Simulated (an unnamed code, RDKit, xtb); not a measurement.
**C4H11BO: which of the isomers drawn lies lowest?**

A sample of isomers of C4H11BO is drawn. Aim: find which of them has the lowest free energy at 298.15 K, then its properties. The sample is small against all isomers, and the most stable one of this formula need not be in it.

Plan: many cheap relaxations first (GFN2-xTB), then density-functional screening, relaxation at B3LYP-D3(BJ)/def2-SVP, vibrations (at GFN2-xTB) and a final energy. The numbers are computed, not measured.

### 1 Drawing up candidates

Isomers were taken from a list of plausible structures; this is a sample, not all of them. That gives 5 candidates.

```csv
label,SMILES,spin
c173,B[C@@H](C)COC,singlet
c592,BC(C)(C)OC,singlet
c612,BCCCOC,singlet
c617,B[C@@H](CC)OC,singlet
c788,BC[C@@H](C)OC,singlet
```

Candidates are built by distance geometry, with a force field where one applies, in up to four conformers (letters a to d).

### 2 First filter: tight binding

All 16 starts are relaxed the same way. One of them, c788b (taken from a list of positional isomers, embedded by distance geometry and UFF), in full:

File start.xyz:

```xyz
17
c788b
C      0.315467     0.856139     1.143824
C      0.618437     0.310519    -0.234100
C      1.404839    -1.026560    -0.168138
C     -0.557103     0.397878    -2.238330
B      1.606480     1.462700     1.879524
O     -0.667618     0.030794    -0.870318
H      1.522110     1.871401     2.960364
H      2.678331     1.437736     1.373634
H     -0.132384     0.067358     1.774491
H     -0.369796     1.683777     1.055365
H      1.261558     1.080727    -0.817383
H      1.595029    -1.401296    -1.204104
H      2.383811    -0.847423     0.295148
H      0.788004    -1.756884     0.385840
H     -1.511511     0.135874    -2.763470
H     -0.455223     1.560819    -2.372800
H      0.243406    -0.081924    -2.761187
```

The run is started by

```bash
xtb start.xyz --gfn 2 --opt
```

Log, cut to the lines that bear on the results:

```text
* xtb version 6.7.1
[...]
          :  # basis functions                  35          :
[...]
          :  # electrons                        36          :
[...]
          :  Hamiltonian                  GFN2-xTB          :
[...]
          :  net charge                          0          :
          :  unpaired electrons                  0          :
[...]
   *** convergence criteria satisfied after 11 iterations ***
[...]
   *** GEOMETRY OPTIMIZATION CONVERGED AFTER 24 ITERATIONS ***
[...]
   *** convergence criteria satisfied after 3 iterations ***
[...]
         ::                     SUMMARY                     ::
         :::::::::::::::::::::::::::::::::::::::::::::::::::::
         :: total energy             -19.451151805771 Eh    ::
         :: gradient norm              0.000425731126 Eh/a0 ::
         :: HOMO-LUMO gap              3.718817738950 eV    ::
         ::.................................................::
         :: SCC energy               -19.677419789944 Eh    ::
         :: -> isotropic ES            0.038717349598 Eh    ::
         :: -> anisotropic ES          0.006358364220 Eh    ::
         :: -> anisotropic XC          0.003994051517 Eh    ::
         :: -> dispersion             -0.009251251447 Eh    ::
         :: repulsion energy           0.226267984173 Eh    ::
         :: add. restraining           0.000000000000 Eh    ::
         :: total charge               0.000000000000 e     ::
         :::::::::::::::::::::::::::::::::::::::::::::::::::::
[...]
        18        2.0000           -0.3907947             -10.6341 (HOMO)
        19                         -0.2541307              -6.9152 (LUMO)
[...]
     #   Z          covCN         q      C6AA      α(0)
     1   6 C        3.727    -0.153    23.562     6.930
     2   6 C        3.742     0.118    18.720     6.173
     3   6 C        3.752    -0.116    22.787     6.807
     4   6 C        3.643     0.046    20.143     6.452
     5   5 B        2.780     0.239    17.741     7.042
     6   8 O        1.701    -0.325    19.432     5.952
     7   1 H        0.939    -0.086     5.095     3.529
     8   1 H        0.939    -0.088     5.167     3.554
     9   1 H        0.924     0.062     2.178     2.308
    10   1 H        0.924     0.073     2.049     2.239
    11   1 H        0.923     0.010     2.886     2.657
    12   1 H        0.925     0.037     2.489     2.467
    13   1 H        0.925     0.039     2.457     2.451
    14   1 H        0.925     0.044     2.391     2.418
[...]
     #   Z sym  total        # sym  WBO       # sym  WBO       # sym  WBO
 ---------------------------------------------------------------------------
     1   6 C    3.972 --     5 B    1.074     2 C    0.993     9 H    0.948
                            10 H    0.922
     2   6 C    3.951 --     3 C    0.999     1 C    0.993     6 O    0.963
                            11 H    0.960
     3   6 C    3.996 --     2 C    0.999    14 H    0.986    12 H    0.985
                            13 H    0.984
     4   6 C    3.959 --     6 O    1.002    15 H    0.980    17 H    0.976
                            16 H    0.976
     5   5 B    3.143 --     1 C    1.074     7 H    0.981     8 H    0.981
     6   8 O    2.070 --     4 C    1.002     2 C    0.963
     7   1 H    0.992 --     5 B    0.981
     8   1 H    0.992 --     5 B    0.981
     9   1 H    0.996 --     1 C    0.948
[...]
molecular dipole:
                 x           y           z       tot (Debye)
 q only:        0.252      -0.033      -0.055
   full:        0.262      -0.077      -0.285       1.004
molecular quadrupole (traceless):
[...]
          | TOTAL ENERGY              -19.451151805771 Eh   |
          | GRADIENT NORM               0.000425731126 Eh/α |
          | HOMO-LUMO GAP               3.718817738950 eV   |
           -------------------------------------------------
[...]
```

### 3 Distinct minima at GFN2-xTB

16 of the 16 relaxations converged; 1 ended on a minimum already found. 15 distinct structures remain:

```csv
label,start,SMILES after,spin,energy (kcal/mol),note
c612c,drawn,C[O+]1[BH2-]CCC1,singlet,0.0,bonds changed
c788b,drawn,BC[C@@H](C)OC,singlet,10.6,
c788a,drawn,BC[C@@H](C)OC,singlet,11.3,
c788c,drawn,BC[C@@H](C)OC,singlet,11.7,
c612a,drawn,BCCCOC,singlet,13.1,
c612b,drawn,BCCCOC,singlet,13.2,
c612d,drawn,BCCCOC,singlet,13.6,
c173a,drawn,B[C@@H](C)COC,singlet,14.0,
c173c,drawn,B[C@@H](C)COC,singlet,14.4,
c592b,drawn,BC(C)(C)OC,singlet,14.5,
c173b,drawn,B[C@@H](C)COC,singlet,14.9,
c617b,drawn,B[C@@H](CC)OC,singlet,15.1,
c617a,drawn,B[C@@H](CC)OC,singlet,15.2,
c592a,drawn,BC(C)(C)OC,singlet,15.6,
c617c,drawn,B[C@@H](CC)OC,singlet,15.6,
```

### 4 Screening with a density functional

A choice of the minima (the low ones first, few conformers of a pattern, up to a cap) and the lowest that fell apart get a single point at r2SCAN-D4/def2-SVP on the tight-binding geometry, and one at HF/STO-3G for comparison. The lowest singlets are also tried as triplets at the same geometry (label ending in t). Within 40 kcal/mol but not screened, among others: c788c, c612d, c173b, c617c. The first, c612c:

File input.yaml:

```yaml
basis:
  gaussian:
    orbitals: def2-SVP
crystal:
  periodic: [false, false, false]
  atoms:
    - {symbol: C, position_ang: [0.521856, 0.413004, 1.767747]}
    - {symbol: C, position_ang: [-0.647351, 0.852165, 0.881965]}
    - {symbol: C, position_ang: [-0.323339, 0.260345, -0.479554]}
    - {symbol: C, position_ang: [0.614760, -1.781190, -1.267466]}
    - {symbol: B, position_ang: [0.909359, -1.076948, 1.232551]}
    - {symbol: O, position_ang: [0.026420, -1.089652, -0.191461]}
    - {symbol: H, position_ang: [0.451275, -1.986042, 1.841327]}
    - {symbol: H, position_ang: [2.049666, -1.219127, 0.921735]}
    - {symbol: H, position_ang: [0.231973, 0.447567, 2.815894]}
    - {symbol: H, position_ang: [1.343807, 1.120227, 1.645758]}
    - {symbol: H, position_ang: [-1.578401, 0.414747, 1.245326]}
    - {symbol: H, position_ang: [-0.768514, 1.934547, 0.822537]}
    - {symbol: H, position_ang: [-1.166916, 0.270453, -1.180840]}
    - {symbol: H, position_ang: [0.529658, 0.782793, -0.933509]}
    - {symbol: H, position_ang: [1.556028, -1.316630, -1.579444]}
    - {symbol: H, position_ang: [-0.077834, -1.806452, -2.113946]}
    - {symbol: H, position_ang: [0.813617, -2.795120, -0.925788]}
hamiltonian:
  xc: r2scan
  dispersion: d4
scf:
  lower_state_search: "off"
output: {orbitals: {seedname: orbitals}}
```

The run is started by

```bash
dft run input.yaml --threads 2 --pin off --max-ram 5220MiB --events-out events.jsonl --progress --plain --runs-dir runs
```

Log, cut to the lines that bear on the results:

```text
Warning: RAYON_NUM_THREADS=2 ignored (pool sized by the plan → 2); use --threads N
Functional definition: r2SCAN
  name "r2SCAN"
[...]
1567 factors; their error is unknown
[...]
mean field -7040.69707141 eV, -258.7408450183 hartree, gradient 4.0e-6 eV, S^2 0.000000; 0 other end points of the search recorded, 0 dependent functions left out
reference -7040.69708277 eV, -258.7408454358 hartree; 24, 24 occupied and 115, 115 virtual orbitals, 1567 factors
Total energy: -7040.79065073 eV, -258.7442839950 hartree
Checks for a lower state left out: stability, starts, cluster_reference, orbital_swaps, neighbouring_geometries, increment
```

It took 2.6 s on 2 threads of Intel Xeon Platinum 8259CL at 2.50GHz (Skylake/Cascade Lake), shared host; peak memory 0.19 GiB.

Relative energies in kcal/mol, each column from its lowest structure that stays in one piece:

```csv
label,SMILES,spin,GFN2-xTB,HF/STO-3G,r2SCAN-D4/def2-SVP
c612c,C[O+]1[BH2-]CCC1,singlet,0.0,0.0,0.0
c788a,BC[C@@H](C)OC,singlet,11.3,31.8,11.9
c788b,BC[C@@H](C)OC,singlet,10.6,32.3,12.2
c612a,BCCCOC,singlet,13.1,33.0,14.7
c173c,B[C@@H](C)COC,singlet,14.4,33.5,15.2
c173a,B[C@@H](C)COC,singlet,14.0,34.4,15.9
c592b,BC(C)(C)OC,singlet,14.5,36.7,16.5
c617a,B[C@@H](CC)OC,singlet,15.2,35.3,17.1
c612b,BCCCOC,singlet,13.2,34.4,17.2
c617b,B[C@@H](CC)OC,singlet,15.1,35.9,17.5
c592a,BC(C)(C)OC,singlet,15.6,37.5,18.1
c788at,BC[C@@H](C)OC,triplet,–,–,119.4
c612ct,C[O+]1[BH2-]CCC1,triplet,–,–,168.0
```

### 5 Refinement at B3LYP-D3(BJ)/def2-SVP

6 candidates are relaxed at B3LYP-D3(BJ)/def2-SVP (chosen among the lowest in one piece, one conformer a pattern). The first, c612c:

input.yaml, as its differences from that of step 4:

```diff
@@ -1,4 +1 @@
-basis:
-  gaussian:
-    orbitals: def2-SVP
 crystal:
@@ -23,7 +20,11 @@
     - {symbol: H, position_ang: [0.813617, -2.795120, -0.925788]}
+basis:
+  gaussian:
+    orbitals: def2-SVP
+relax:
+  f_tol: 0.006
+scf:
+  lower_state_search: off
 hamiltonian:
-  xc: r2scan
-  dispersion: d4
-scf:
-  lower_state_search: "off"
-output: {orbitals: {seedname: orbitals}}
+  xc: {name: B3LYP}
+  dispersion: d3bj
```

The run is started by

```bash
dft run input.yaml --threads 2 --pin off --max-ram 5220MiB --events-out events.jsonl --progress --plain --runs-dir runs
```

Log, cut to the lines that bear on the results:

```text
Warning: RAYON_NUM_THREADS=2 ignored (pool sized by the plan → 2); use --threads N
[...]
Functional definition: B3LYP
  name "B3LYP"
[...]
1580 factors; integrals over basis functions are off by at most 3.1e-4 eV
[...]
mean field -7045.29968800 eV, -258.9099880583 hartree, gradient 4.7e-6 eV, S^2 0.000000; 0 other end points of the search recorded, 0 dependent functions left out
[...]
reference -7045.29995268 eV, -258.9099977853 hartree; 24, 24 occupied and 115, 115 virtual orbitals, 1580 factors
relax step   1: F+E_penalty+E_count = -7045.91882324 eV  Δ(F+E_penalty+E_count) = +0.000e0 eV  max|allowed force component| = 8.431e-1 eV/Å  Δτ_max = 0.0000 Å  (15 SCF iters, accepted)
[...]
relax step   3: F+E_penalty+E_count = -7046.01793006 eV  Δ(F+E_penalty+E_count) = -1.210e-2 eV  max|allowed force component| = 1.113e-1 eV/Å  Δτ_max = 0.0552 Å  (20 SCF iters, accepted)
[...]
Atom 8 at     0.300869     0.502492     2.832194 Å, force     0.000170    -0.000348    -0.000176 eV/Å
Atom 9 at     1.397132     1.103328     1.577235 Å, force     0.000287     0.000090    -0.000232 eV/Å
Atom 10 at    -1.583617     0.412797     1.272327 Å, force     0.000025     0.000038     0.000168 eV/Å
Atom 11 at    -0.794797     1.943619     0.831820 Å, force     0.000328    -0.000296     0.000433 eV/Å
Atom 12 at    -1.240228     0.220059    -1.150518 Å, force     0.000169    -0.000225     0.000414 eV/Å
Atom 13 at     0.441983     0.840786    -1.001052 Å, force    -0.000416     0.000004     0.000194 eV/Å
Atom 14 at     1.599036    -1.290079    -1.644923 Å, force     0.000287    -0.000282    -0.000535 eV/Å
Atom 15 at    -0.062037    -1.810846    -2.130844 Å, force     0.000188    -0.000051     0.000267 eV/Å
Atom 16 at     0.882797    -2.784163    -0.949354 Å, force    -0.000076     0.000080     0.000092 eV/Å
Dipole moment:    -0.250420     0.189502    -0.790570 e Å
Checks for a lower state left out: stability, starts, cluster_reference, orbital_swaps, neighbouring_geometries, increment
```

Run time: 54 s. Hardware: 2 threads of Intel Xeon Platinum 8259CL at 2.50GHz (Skylake/Cascade Lake), shared host; peak memory 0.38 GiB.

Energy change by step (eV): 0.0000, -0.0870, -0.0991, -0.1005, -0.1012, -0.1018, -0.1026, -0.1029, -0.1030, -0.1031, -0.1031.

After the run. Some bond lengths: C1–C2 1.540 Å, C2–C3 1.517 Å, C1–B5 1.619 Å, C3–O6 1.445 Å, C4–O6 1.420 Å, B5–O6 1.717 Å, B5–H7 1.219 Å, B5–H8 1.222 Å, C1–H9 1.101 Å, C1–H10 1.104 Å, C2–H11 1.103 Å, C2–H12 1.103 Å, C3–H13 1.102 Å, C3–H14 1.106 Å, C4–H15 1.103 Å, C4–H16 1.101 Å. Some angles: C1–C2–C3 105.3°, C2–C1–B5 105.5°, C2–C3–O6 103.7°, C1–B5–O6 97.4°, C3–O6–C4 116.8°, C3–O6–B5 109.7°, C4–O6–B5 119.3°, C1–C2–H11 110.7°, C1–C2–H12 114.4°, C3–C2–H11 108.8°.

### 6 The relaxed candidates

```csv
label,spin,r2SCAN-D4/def2-SVP (kcal/mol),"B3LYP-D3(BJ)/def2-SVP, relaxed (kcal/mol)",time,note
c612c,singlet,0.0,0.0,54 s,
c788a,singlet,11.9,5.0,2.3 min,rearranged to C[C@@H]1C[BH2-][O+]1C
c173c,singlet,15.2,10.2,2.3 min,rearranged to C[C@@H]1[BH2-][O+](C)C1
c612a,singlet,14.7,13.1,68 s,
c592b,singlet,16.5,15.5,53 s,
c617a,singlet,17.1,15.7,36 s,
```

c612c: Some bond lengths: C1–C2 1.540 Å, C2–C3 1.517 Å, C1–B5 1.619 Å, C3–O6 1.445 Å, C4–O6 1.420 Å, B5–O6 1.717 Å, B5–H7 1.219 Å, B5–H8 1.222 Å, C1–H9 1.101 Å, C1–H10 1.104 Å, C2–H11 1.103 Å, C2–H12 1.103 Å, C3–H13 1.102 Å, C3–H14 1.106 Å, C4–H15 1.103 Å, C4–H16 1.101 Å. Some angles: C1–C2–C3 105.3°, C2–C1–B5 105.5°, C2–C3–O6 103.7°, C1–B5–O6 97.4°, C3–O6–C4 116.8°, C3–O6–B5 109.7°, C4–O6–B5 119.3°, C1–C2–H11 110.7°, C1–C2–H12 114.4°, C3–C2–H11 108.8°.

c788a: Some bond lengths: C1–C2 1.524 Å, C2–C3 1.511 Å, C1–B5 1.629 Å, C2–O6 1.487 Å, C4–O6 1.417 Å, B5–O6 1.717 Å, B5–H7 1.221 Å, B5–H8 1.213 Å, C1–H9 1.101 Å, C1–H10 1.099 Å, C2–H11 1.104 Å, C3–H12 1.101 Å, C3–H13 1.100 Å, C3–H14 1.102 Å, C4–H15 1.098 Å, C4–H16 1.103 Å. Some angles: C1–C2–C3 120.0°, C1–C2–O6 95.3°, C3–C2–O6 110.4°, C2–C1–B5 89.6°, C1–B5–O6 83.4°, C2–O6–C4 119.1°, C2–O6–B5 87.6°, C4–O6–B5 124.0°, C1–C2–H11 111.7°, C3–C2–H11 111.2°.

c173c: Some bond lengths: C1–C2 1.528 Å, C1–C3 1.525 Å, C1–B5 1.633 Å, C3–O6 1.469 Å, C4–O6 1.417 Å, B5–O6 1.729 Å, B5–H7 1.214 Å, B5–H8 1.220 Å, C1–H9 1.101 Å, C2–H10 1.102 Å, C2–H11 1.105 Å, C2–H12 1.103 Å, C3–H13 1.104 Å, C3–H14 1.102 Å, C4–H15 1.098 Å, C4–H16 1.104 Å. Some angles: C2–C1–C3 114.1°, C2–C1–B5 116.4°, C3–C1–B5 88.5°, C1–C3–O6 96.4°, C1–B5–O6 83.1°, C3–O6–C4 119.1°, C3–O6–B5 86.8°, C4–O6–B5 125.1°, C1–C2–H10 110.6°, C1–C2–H11 112.7°.

c612a: Bond lengths: C1–C2 1.531 Å, C2–C3 1.520 Å, C1–B5 1.551 Å, C3–O6 1.408 Å, C4–O6 1.400 Å, B5–H7 1.209 Å, B5–H8 1.211 Å, C1–H9 1.105 Å, C1–H10 1.118 Å, C2–H11 1.104 Å, C2–H12 1.103 Å, C3–H13 1.112 Å, C3–H14 1.111 Å, C4–H15 1.109 Å, C4–H16 1.110 Å, C4–H17 1.100 Å. Some angles: C1–C2–C3 113.1°, C2–C1–B5 119.5°, C2–C3–O6 108.8°, C3–O6–C4 113.9°, C1–C2–H11 110.3°, C1–C2–H12 109.8°, C3–C2–H11 108.3°, C3–C2–H12 108.6°, C2–C1–H9 111.6°, C2–C1–H10 107.7°.

### 7 Vibrations and thermal terms

The lowest few in one piece go on as finalists. In this search the thermal terms come from GFN2-xTB at its own nearest minimum. The first, c612c:

File start.xyz:

```xyz
17
c612c
C      0.549638     0.420103     1.762387
C     -0.646082     0.852548     0.892885
C     -0.363479     0.285484    -0.485904
C      0.665740    -1.770195    -1.305488
B      0.888296    -1.097162     1.310720
O      0.103422    -1.054433    -0.215258
H      0.299762    -1.997030     1.885345
H      2.047628    -1.352622     1.021260
H      0.300869     0.502492     2.832194
H      1.397132     1.103328     1.577235
H     -1.583617     0.412797     1.272327
H     -0.794797     1.943619     0.831820
H     -1.240228     0.220059    -1.150518
H      0.441983     0.840786    -1.001052
H      1.599036    -1.290079    -1.644923
H     -0.062037    -1.810846    -2.130844
H      0.882797    -2.784163    -0.949354
```

The run is started by

```bash
xtb start.xyz --gfn 2 --ohess tight
```

Log, cut to the lines that bear on the results:

```text
* xtb version 6.7.1
[...]
          :  # basis functions                  35          :
[...]
          :  # electrons                        36          :
[...]
          :  Hamiltonian                  GFN2-xTB          :
[...]
          :  net charge                          0          :
          :  unpaired electrons                  0          :
[...]
   *** convergence criteria satisfied after 11 iterations ***
[...]
   *** GEOMETRY OPTIMIZATION CONVERGED AFTER 17 ITERATIONS ***
[...]
   *** convergence criteria satisfied after 3 iterations ***
[...]
         ::                     SUMMARY                     ::
         :::::::::::::::::::::::::::::::::::::::::::::::::::::
         :: total energy             -19.467971522609 Eh    ::
         :: gradient norm              0.000073852693 Eh/a0 ::
         :: HOMO-LUMO gap              8.620102292745 eV    ::
         ::.................................................::
         :: SCC energy               -19.687331640978 Eh    ::
         :: -> isotropic ES            0.038670118005 Eh    ::
         :: -> anisotropic ES          0.009492295766 Eh    ::
         :: -> anisotropic XC          0.005850908130 Eh    ::
         :: -> dispersion             -0.010471659932 Eh    ::
         :: repulsion energy           0.219360118369 Eh    ::
         :: add. restraining           0.000000000000 Eh    ::
         :: total charge               0.000000000000 e     ::
         :::::::::::::::::::::::::::::::::::::::::::::::::::::
[...]
        18        2.0000           -0.3681631             -10.0182 (HOMO)
        19                         -0.0513801              -1.3981 (LUMO)
[...]
molecular dipole:
                 x           y           z       tot (Debye)
 q only:       -0.314       0.036      -1.284
   full:       -0.518       0.268      -1.722       4.620
molecular quadrupole (traceless):
[...]
          | TOTAL ENERGY              -19.467971522610 Eh   |
          | TOTAL ENTHALPY            -19.312816938138 Eh   |
          | TOTAL FREE ENERGY         -19.350789704956 Eh   |
          | GRADIENT NORM               0.000073854516 Eh/α |
[...]
```

### 8 Zero-point energy and free-energy terms

As xtb prints them, at 298.15 K, with its own treatment of low modes:

```csv
label,SMILES,spin,lowest mode (cm⁻¹),zero-point (kcal/mol),G − E (kcal/mol)
c612c,C[O+]1[BH2-]CCC1,singlet,79,92.5,73.5
c788a,C[C@@H]1C[BH2-][O+]1C,singlet,95,91.6,72.3
c173c,C[C@@H]1[BH2-][O+](C)C1,singlet,82,91.7,72.5
c612a,BCCCOC,singlet,72,89.9,69.4
c592b,BC(C)(C)OC,singlet,107,89.6,69.7
c617a,B[C@@H](CC)OC,singlet,81,90.0,69.7
```

### 9 The final energy

Single points at CCSD(T)/def2-SVP + MP2/def2-TZVPP - MP2/def2-SVP on the refined geometries decide the order.

c612c, CCSD(T)/def2-SVP:

File input.yaml:

```yaml
crystal:
  periodic: [false, false, false]
  atoms:
    - {symbol: C, position_ang: [0.549638, 0.420103, 1.762387]}
    - {symbol: C, position_ang: [-0.646082, 0.852548, 0.892885]}
    - {symbol: C, position_ang: [-0.363479, 0.285484, -0.485904]}
    - {symbol: C, position_ang: [0.665740, -1.770195, -1.305488]}
    - {symbol: B, position_ang: [0.888296, -1.097162, 1.310720]}
    - {symbol: O, position_ang: [0.103422, -1.054433, -0.215258]}
    - {symbol: H, position_ang: [0.299762, -1.997030, 1.885345]}
    - {symbol: H, position_ang: [2.047628, -1.352622, 1.021260]}
    - {symbol: H, position_ang: [0.300869, 0.502492, 2.832194]}
    - {symbol: H, position_ang: [1.397132, 1.103328, 1.577235]}
    - {symbol: H, position_ang: [-1.583617, 0.412797, 1.272327]}
    - {symbol: H, position_ang: [-0.794797, 1.943619, 0.831820]}
    - {symbol: H, position_ang: [-1.240228, 0.220059, -1.150518]}
    - {symbol: H, position_ang: [0.441983, 0.840786, -1.001052]}
    - {symbol: H, position_ang: [1.599036, -1.290079, -1.644923]}
    - {symbol: H, position_ang: [-0.062037, -1.810846, -2.130844]}
    - {symbol: H, position_ang: [0.882797, -2.784163, -0.949354]}
basis:
  gaussian: {orbitals: def2-SVP}
correlation: {method: ccsd_t, frozen_orbitals: {C: 1, H: 0, O: 1, B: 1}}
```

The run is started by

```bash
dft run input.yaml --threads 2 --pin off --max-ram 5220MiB --events-out events.jsonl --progress --plain --runs-dir runs
```

Log, cut to the lines that bear on the results:

```text
Warning: RAYON_NUM_THREADS=2 ignored (pool sized by the plan → 2); use --threads N
Functional definition: HF
  name "HF"
[...]
1427 factors; integrals over basis functions are off by at most 1.4e-3 eV
[...]
mean field -6998.97596508 eV, -257.2076226404 hartree, gradient 1.3e-6 eV, S^2 0.000000; 0 other end points of the search recorded, 0 dependent functions left out
6 core orbitals not correlated: weight in the atoms' cores, before any rotation towards them, 1.000 or more for the frozen orbitals, at most 0.000 for the correlated occupied ones
reference -6998.97596508 eV, -257.2076226404 hartree; 18, 18 occupied and 115, 115 virtual orbitals, 1427 factors
second order -23.22663779 eV of doubles, -0.00000000 eV of singles
cycle   1  -24.44925157 eV  change    -1.2e0 eV  update   1.0e-1
[...]
cycle   8  -25.22354229 eV  change    6.5e-6 eV  update   3.8e-5
perturbative correction -0.73957736 eV, -0.0271789665 hartree
Total energy: -7024.93908472 eV, -258.1617496888 hartree
```

Wall time 30 s (2 threads of Intel Xeon Platinum 8259CL at 2.50GHz (Skylake/Cascade Lake), shared host); peak memory 1.2 GiB.

(Part 1 of 2 ends here.)
